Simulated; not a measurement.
# SVWN5/aug-cc-pVTZ run of CO (SMILES [C-]#[O+])

Aim: the electronic atomisation energy of CO at SVWN5/aug-cc-pVTZ, from 3 runs. 

The calculation is run with an electronic-structure code.

### 1 Starting point

The species is CO (2 atoms), typed as a singlet with charge 0. SMILES: `[C-]#[O+]`. The coordinates come from a PBE0-D4/def2-TZVP relaxation.

Bond lengths: C1–O2 1.123 Å.

### 2 A single-point energy at SVWN5/aug-cc-pVTZ

in.yaml

```yaml
crystal:
  periodic: [false, false, false]
  atoms:
    - {symbol: C, position_ang: [0.479900, -0.155100, 0.247200]}
    - {symbol: O, position_ang: [-0.479900, 0.155100, -0.247200]}
basis:
  gaussian: {orbitals: aug-cc-pVTZ}
total_charge: 0
hamiltonian: {xc: {name: SVWN5}}
accuracy: high
output: {orbitals: {seedname: orbitals}}
```

Run with:

```bash
dft run in.yaml --threads 1 --pin off --max-ram 3480MiB --events-out events.jsonl --progress --plain --runs-dir runs
```

What it wrote:

```text
Warning: RAYON_NUM_THREADS=1 ignored (pool sized by the plan → 1); use --threads N
Functional definition: SVWN5
  name "SVWN5"
  exchange = slater_x
  correlation = vwn5_c
1246 factors; integrals over basis functions are off by at most 3.0e-9 eV
mean field evaluation 1: about -3058.1380 eV, gradient 3.8e1 eV
mean field evaluation 2: about -3050.7337 eV, gradient 7.6e1 eV
mean field evaluation 4: about -3060.3748 eV, gradient 1.3e0 eV
mean field evaluation 8: about -3060.3782 eV, gradient 5.2e-3 eV
mean field evaluation 16: about -3060.3782 eV, gradient 2.5e-8 eV
mean field -3060.37819699 eV, -112.4668243404 hartree, gradient 1.4e-8 eV, S^2 0.000000; 0 other end points of the search recorded, 0 dependent functions left out
reference -3060.37820038 eV, -112.4668244653 hartree; 7, 7 occupied and 85, 85 virtual orbitals, 1246 factors
Total energy: -3060.37820038 eV, -112.4668244653 hartree
```

Run time: 1.4 s. Hardware: 1 thread of Arm Neoverse V2, shared host; peak memory 0.15 GiB.

### 3 The C atom at the same level

molecule.yaml

```yaml
crystal:
  periodic: [false, false, false]
  atoms:
    - {symbol: C, position_ang: [0.000000, 0.000000, 0.000000]}
basis:
  gaussian:
    orbitals: aug-cc-pVTZ
magnetization:
  spin_polarized: true
  initial_magnetization: 2
accuracy: high
hamiltonian:
  xc: {name: SVWN5}
```

Run the same way, it converges to -37.46766 Eh (log not shown).

### 4 The O atom at the same level

run.yaml

```yaml
basis:
  gaussian: {orbitals: aug-cc-pVTZ}
crystal:
  periodic: [false, false, false]
  atoms:
    - {symbol: O, position_ang: [0.000000, 0.000000, 0.000000]}
hamiltonian: {xc: {name: SVWN5}}
magnetization: {spin_polarized: true, initial_magnetization: 2}
accuracy: high
```

Run the same way, it converges to -74.52440 Eh (log not shown).

### 5 Results

Level: SVWN5/aug-cc-pVTZ.

| quantity | value |
| --- | --- |
| molecule: total energy | -112.46682 Eh |
| molecule: HOMO energy | -9.11 eV |
| molecule: LUMO energy | -2.20 eV |
| molecule: HOMO–LUMO gap | 6.91 eV |
| C atom: total energy | -37.46766 Eh |
| C atom: ⟨S²⟩ | 2.003 |
| O atom: total energy | -74.52440 Eh |
| O atom: ⟨S²⟩ | 2.004 |
| electronic atomisation energy | 12.919 eV |

Taking the molecule apart into free atoms costs 12.92 eV (298 kcal/mol), before zero-point energy and without spin-orbit coupling.
